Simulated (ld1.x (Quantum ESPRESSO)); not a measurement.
**Pseudopotential generation for Pb: TM, PBE**

Aim: build the potential from the settings below, then test how well it stands in for the atom: other configurations, scattering, ghost states and the plane-wave cutoff that it needs.

The numbers are computed with ld1.x (Quantum ESPRESSO) 7.5 (PBE, scalar-relativistic, spin-unpolarised reference atom).

**1. Settings**

The settings as typed:

| Property | Result |
| --- | --- |
| element | lead (Pb, Z = 82) |
| type | norm-conserving Troullier–Martins (Kleinman–Bylander form) |
| frozen core | [Xe] 4f14 5d10 |
| valence charge | 4 |
| reference configuration | 6s2 6p2 |
| partial waves | 6s (bound): rc 1.60 bohr; 6d channel at -0.2 Ry: rc 2.25 bohr; 6p (bound): rc 2.15 bohr |
| local potential | the p channel |
| core correction | a·sin(br)/r model core inside 1.00 bohr |

The outer shells as boxes (Hund's rule for the drawing; the calculation is spin-unpolarised):

```
[Xe] core
4f [↑↓][↑↓][↑↓][↑↓][↑↓][↑↓][↑↓]
5d [↑↓][↑↓][↑↓][↑↓][↑↓]
6s [↑↓]
6p [↑ ][↑ ][  ]
```

The nodes and maxima of the atom's own shells, from an earlier all-electron run, set the scale for the radii.

All-electron outer shells of the reference configuration (PBE, scalar-relativistic, ld1.x):

```
shell  level (eV)  outermost node (bohr)  outermost maximum (bohr)
   5p      -85.83                   0.49                      0.88
   5d      -21.18                   0.52                      1.07
   6s      -12.04                   1.01                      1.95
   6p       -3.50                   1.18                      2.67
```

**2. Generation**

Contents of Pb.in:

```
 &input
   title='Pb', zed=82., rel=1, dft='PBE', iswitch=3,
   config='[Xe] 4f14 5d10 6s2 6p2 6d-2',
   nld=3, rlderiv=2.45, eminld=-3.0, emaxld=5.0, deld=0.02
 /
 &inputp
   pseudotype=2, tm=.true., lloc=1,
   nlcc=.true., rcore=1.00,
   file_pseudopw='Pb.UPF', file_wfcaegen='ae.wfc', file_wfcncgen='nc.wfc', file_beta='beta', file_chi='chi'
 /
3
6S  1  0   2.00   0.00  1.60  1.60  0.0
6D  3  2  -2.00  -0.20  2.25  2.25  0.0
6P  2  1   2.00   0.00  2.15  2.15  0.0
 &test
   configts(1)='6s2 6p2'
 /
```

Launch:

```
$ ld1.x < Pb.in > Pb.out
```

Output in Pb.out (without the banner and most projector matrices):

```text
     Program LD1 v.7.5
     --------------------------- All-electron run ----------------------------

     Pb
     scalar relativistic calculation

     atomic number is 82.00
     dft =PBE   lsd =0 sic =0 latt =0  beta=0.20 tr2=1.0E-14
     Exchange-correlation= PBE
                           (   1   4   3   4   0   0   0)
     mesh =1281 r(mesh) =  98.81810 a.u. xmin = -7.00 dx = 0.01250
     1 Ry =  13.60569312 eV, c = 137.03599908

     n l     nl                  e(Ry)          e(Ha)          e(eV)
     1 0     1S 1( 2.00)     -6478.0679     -3239.0339    -88138.6038
     2 0     2S 1( 2.00)     -1158.6573      -579.3286    -15764.3356
     2 1     2P 1( 6.00)      -993.6451      -496.8225    -13519.2297
     3 0     3S 1( 2.00)      -278.1385      -139.0693     -3784.2672
     3 1     3P 1( 6.00)      -230.8358      -115.4179     -3140.6813
     4 0     4S 1( 2.00)       -62.9731       -31.4865      -856.7923
     4 1     4P 1( 6.00)       -47.4752       -23.7376      -645.9325
     3 2     3D 1(10.00)      -182.6494       -91.3247     -2485.0723
     5 0     5S 1( 2.00)       -10.5956        -5.2978      -144.1611
     5 1     5P 1( 6.00)        -6.3087        -3.1544       -85.8346
     4 2     4D 1(10.00)       -29.5533       -14.7766      -402.0927
     4 3     4F 1(14.00)        -9.7674        -4.8837      -132.8923
     5 2     5D 1(10.00)        -1.5565        -0.7782       -21.1771
     6 0     6S 1( 2.00)        -0.8849        -0.4425       -12.0398
     6 1     6P 1( 2.00)        -0.2571        -0.1285        -3.4974

     final scf error:  3.7E-15 reached in  31 iterations

     Etot =  -41763.824751 Ry,  -20881.912375 Ha, -568225.783204 eV

     Ekin =   47222.243069 Ry,   23611.121535 Ha,  642491.347777 eV
     Encl = -104292.783425 Ry,  -52146.391713 Ha,-1418975.606225 eV
     Eh   =   16079.498780 Ry,    8039.749390 Ha,  218772.725967 eV
     Exc  =    -772.783175 Ry,    -386.391587 Ha,  -10514.250723 eV

     normalization and overlap integrals

     s(1S/1S) =  1.000000  <r> =   0.0160  <r2> =    0.0004  r(max) =   0.0099
     s(2S/2S) =  1.000000  <r> =   0.0676  <r2> =    0.0054  r(max) =   0.0575
     s(2P/2P) =  1.000000  <r> =   0.0614  <r2> =    0.0046  r(max) =   0.0476
     s(3S/3S) =  1.000000  <r> =   0.1745  <r2> =    0.0348  r(max) =   0.1601
     s(3P/3P) =  1.000000  <r> =   0.1765  <r2> =    0.0361  r(max) =   0.1622
     s(4S/4S) =  1.000000  <r> =   0.3842  <r2> =    0.1665  r(max) =   0.3609
     s(4P/4P) =  1.000000  <r> =   0.4100  <r2> =    0.1909  r(max) =   0.3842
     s(3D/3D) =  1.000000  <r> =   0.1599  <r2> =    0.0299  r(max) =   0.1311
     s(5S/5S) =  1.000000  <r> =   0.8534  <r2> =    0.8160  r(max) =   0.7932
     s(5P/5P) =  1.000000  <r> =   0.9771  <r2> =    1.0769  r(max) =   0.8766
     s(4D/4D) =  1.000000  <r> =   0.4310  <r2> =    0.2143  r(max) =   0.3890
     s(4F/4F) =  1.000000  <r> =   0.4539  <r2> =    0.2467  r(max) =   0.3520
     s(5D/5D) =  1.000000  <r> =   1.3050  <r2> =    1.9863  r(max) =   1.0707
     s(6S/6S) =  1.000000  <r> =   2.3105  <r2> =    6.0709  r(max) =   1.9509
     s(6P/6P) =  1.000000  <r> =   3.3779  <r2> =   13.3649  r(max) =   2.6665

     ------------------------ End of All-electron run ------------------------

     --------------------- Generating NC pseudopotential ---------------------

      Generating local pot.: lloc=1, matching radius rcloc =   2.1500

      Computing core charge for nlcc:

       r > 1.01 : true rho core
       r < 1.01 : rho core = a sin(br)/r    a=  29.65  b=   2.32

      Integrated core pseudo-charge :  23.38

      Wfc   6S  rcut= 1.597  Using Troullier-Martins method

      Wfc   6D  rcut= 2.267  Using Troullier-Martins method

     ------------------- End of pseudopotential generation -------------------

     [... the all-electron block is printed once more ...]


     Computing logarithmic derivative in   2.45850
     Computing logarithmic derivative in   2.45850
     Computing the partial wave expansion
     R is outside the sphere for l=    0 j= 0.00
       no projector for channel:   1
     R is outside the sphere for l=    2 j= 0.00

     ---------------------- Testing the pseudopotential ----------------------

     Pb
     scalar relativistic calculation

     atomic number is 82.00   valence charge is  4.00
     dft =PBE   lsd =0 sic =0 latt =0  beta=0.20 tr2=1.0E-14
     mesh =1281 r(mesh) =  98.81810 xmin = -7.00 dx = 0.01250

     n l     nl             e AE (Ry)        e PS (Ry)    De AE-PS (Ry)
     1 0     6S   1( 2.00)       -0.88491       -0.88491       -0.00000
     2 1     6P   1( 2.00)       -0.25706       -0.25705       -0.00000

     eps = 7.9E-15  iter =  9

     Etot =  -41763.824751 Ry,  -20881.912375 Ha, -568225.783204 eV
     Etotps =   -51.381924 Ry,     -25.690962 Ha,    -699.086684 eV

     Ekin =       2.173926 Ry,       1.086963 Ha,      29.577768 eV
     Encl =     -10.939827 Ry,      -5.469914 Ha,    -148.843935 eV
     Ehrt =       5.119631 Ry,       2.559815 Ha,      69.656127 eV
     Ecxc =     -47.035061 Ry,     -23.517530 Ha,    -639.944602 eV
     (Ecc =     -44.265265 Ry,     -22.132633 Ha,    -602.259617 eV)
     Epseu=      -0.700592 Ry,      -0.350296 Ha,      -9.532043 eV

     ---------------------- End of pseudopotential test ----------------------
```

Run time: 2.8 s. Hardware: 1 thread, shared host. This counts the later configuration tests of the new file too.

All-electron and pseudo partial waves u(r) = r·R(r), from the program's wave files:

```tsv
r (bohr)	6s AE	6s PS	6p AE	6p PS
0.113	-0.1586	0.0534	-0.1055	0.0021
0.225	0.1156	0.1020	0.0590	0.0081
0.338	0.2217	0.1427	0.1585	0.0181
0.450	-0.0360	0.1728	0.0349	0.0318
0.563	-0.2861	0.1932	-0.1296	0.0491
0.675	-0.3779	0.2071	-0.2326	0.0695
0.788	-0.3243	0.2205	-0.2581	0.0931
0.900	-0.1821	0.2398	-0.2220	0.1194
1.013	-0.0013	0.2725	-0.1465	0.1489
1.125	0.1796	0.3243	-0.0525	0.1813
1.238	0.3434	0.3992	0.0478	0.2175
1.350	0.4784	0.4911	0.1441	0.2569
1.463	0.5847	0.5856	0.2332	0.3002
1.575	0.6618	0.6618	0.3112	0.3460
1.688	0.7142	0.7142	0.3788	0.3935
1.800	0.7451	0.7451	0.4349	0.4396
1.913	0.7586	0.7586	0.4813	0.4822
2.025	0.7581	0.7581	0.5180	0.5180
2.138	0.7466	0.7466	0.5465	0.5465
2.250	0.7270	0.7270	0.5675	0.5675
2.363	0.7010	0.7010	0.5823	0.5823
2.475	0.6710	0.6710	0.5914	0.5914
2.588	0.6379	0.6379	0.5958	0.5958
2.700	0.6033	0.6033	0.5961	0.5961
2.813	0.5677	0.5677	0.5930	0.5930
2.925	0.5323	0.5323	0.5870	0.5870
```

(Part 1 of 2 ends here.)
